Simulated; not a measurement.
# CAM-B3LYP/cc-pVTZ run of AlH (SMILES [AlH])

Aim: the electronic atomisation energy of AlH at CAM-B3LYP/cc-pVTZ, from 3 runs. 

Program for the calculation: unnamed code.

53 further runs of the same task are left out: 53 set aside as unsound or not needed.

**1. Starting point**

AlH: 2 atoms, total charge 0, spin state singlet. As SMILES, `[AlH]`. Geometry: a GFN2-xTB relaxation, a rough one for these elements and not checked as a minimum.

Bond lengths: Al1–H2 1.613 Å.

**2. A single-point energy at CAM-B3LYP/cc-pVTZ**

Contents of in.yaml:

```yaml
crystal:
  periodic: [false, false, false]
  atoms:
    - symbol: Al
      position_ang: [0.000000, 0.000000, 0.000000]
    - symbol: H
      position_ang: [0.000000, 0.000000, 1.613470]
basis:
  gaussian:
    orbitals: cc-pVTZ
magnetization:
  spin_polarized: false
hamiltonian:
  xc: {name: CAM-B3LYP}
accuracy: high
```

Started as:

```console
$ dft run in.yaml --threads 1 --pin off --max-ram 2610MiB --events-out events.jsonl --progress --plain --runs-dir runs
```

Log:

```text
Warning: RAYON_NUM_THREADS=1 ignored (pool sized by the plan → 1); use --threads N
Functional definition: CAM-B3LYP
  name "CAM-B3LYP"
  parameter alpha = 0.19
  parameter beta = 0.46
  parameter omega = 0.33/bohr
  parameter ac = 0.81
  exchange = (1 - alpha - beta)*b88_x + beta*b88_x_sr(omega) + alpha*exact_x + beta*exact_x_lr(omega)
  correlation = (1 - ac)*vwn5_c + ac*lyp_c
632 factors; integrals over basis functions are off by at most 3.7e-9 eV
216 factors; integrals over basis functions are off by at most 2.5e-9 eV
mean field evaluation 1: about -6611.5384 eV, gradient 9.0e0 eV
mean field evaluation 2: about -6611.8960 eV, gradient 2.4e0 eV
mean field evaluation 4: about -6611.9196 eV, gradient 3.9e-1 eV
mean field evaluation 8: about -6611.9204 eV, gradient 1.0e-2 eV
mean field evaluation 16: about -6611.9204 eV, gradient 1.6e-7 eV
mean field -6611.92038453 eV, -242.9835924110 hartree, gradient 9.8e-9 eV, S^2 0.000000; 0 other end points of the search recorded, 0 dependent functions left out
reference -6611.92039683 eV, -242.9835928628 hartree; 7, 7 occupied and 41, 41 virtual orbitals, 632 factors
Total energy: -6611.92039683 eV, -242.9835928628 hartree
```

Run time: 2 s. Hardware: 1 thread of Intel Xeon Platinum 8259CL at 2.50GHz (Skylake/Cascade Lake), shared host; peak memory 0.11 GiB.

**3. The Al atom, same level**

Contents of molecule.yaml:

```yaml
crystal:
  periodic: [false, false, false]
  atoms:
    - {symbol: Al, position_ang: [0.000000, 0.000000, 0.000000]}
basis:
  gaussian:
    orbitals: cc-pVTZ
total_charge: 0
magnetization:
  spin_polarized: true
  initial_magnetization: 1
hamiltonian:
  xc: {name: CAM-B3LYP}
accuracy: high
```

Started as:

```console
$ dft run molecule.yaml --threads 1 --pin off --max-ram 2610MiB --events-out events.jsonl --progress --plain --runs-dir runs
```

Log:

```text
Warning: RAYON_NUM_THREADS=1 ignored (pool sized by the plan → 1); use --threads N
[... 8 set-up lines as earlier in the session ...]
344 factors; integrals over basis functions are off by at most 2.9e-9 eV
154 factors; integrals over basis functions are off by at most 2.6e-9 eV
mean field evaluation 1: about -6595.1616 eV, gradient 1.8e0 eV
mean field evaluation 2: about -6595.2108 eV, gradient 5.9e-1 eV
mean field evaluation 4: about -6595.2180 eV, gradient 2.1e-1 eV
mean field evaluation 8: about -6595.2184 eV, gradient 3.3e-4 eV
mean field evaluation 16: about -6595.2184 eV, gradient 5.5e-8 eV
mean field -6595.21844603 eV, -242.3698074921 hartree, gradient 5.5e-8 eV, S^2 0.755944; 0 other end points of the search recorded, 0 dependent functions left out
reference -6595.21845631 eV, -242.3698078697 hartree; 7, 6 occupied and 27, 28 virtual orbitals, 344 factors
Total energy: -6595.21845631 eV, -242.3698078697 hartree
```

It took 2.5 s on 1 thread of Intel Xeon Platinum 8259CL at 2.50GHz (Skylake/Cascade Lake), shared host; peak memory 0.11 GiB.

**4. The H atom**

Contents of molecule.yaml:

```yaml
crystal:
  periodic: [false, false, false]
  atoms:
    - {symbol: H, position_ang: [0.000000, 0.000000, 0.000000]}
basis:
  gaussian:
    orbitals: cc-pVTZ
accuracy: high
magnetization:
  spin_polarized: true
  initial_magnetization: 1
hamiltonian:
  xc: {name: CAM-B3LYP}
```

Run the same way, it converges to -0.49881 Eh (log not shown).

**5. Outcome**

Level: CAM-B3LYP/cc-pVTZ.

```
                     quantity          value
       molecule: total energy  -242.98359 Eh
        Al atom: total energy  -242.36981 Eh
                Al atom: ⟨S²⟩          0.756
         H atom: total energy    -0.49881 Eh
                 H atom: ⟨S²⟩          0.750
electronic atomisation energy       3.129 eV
```

Taking the molecule apart into free atoms costs 3.13 eV (302 kJ/mol), before zero-point energy and without spin-orbit coupling.
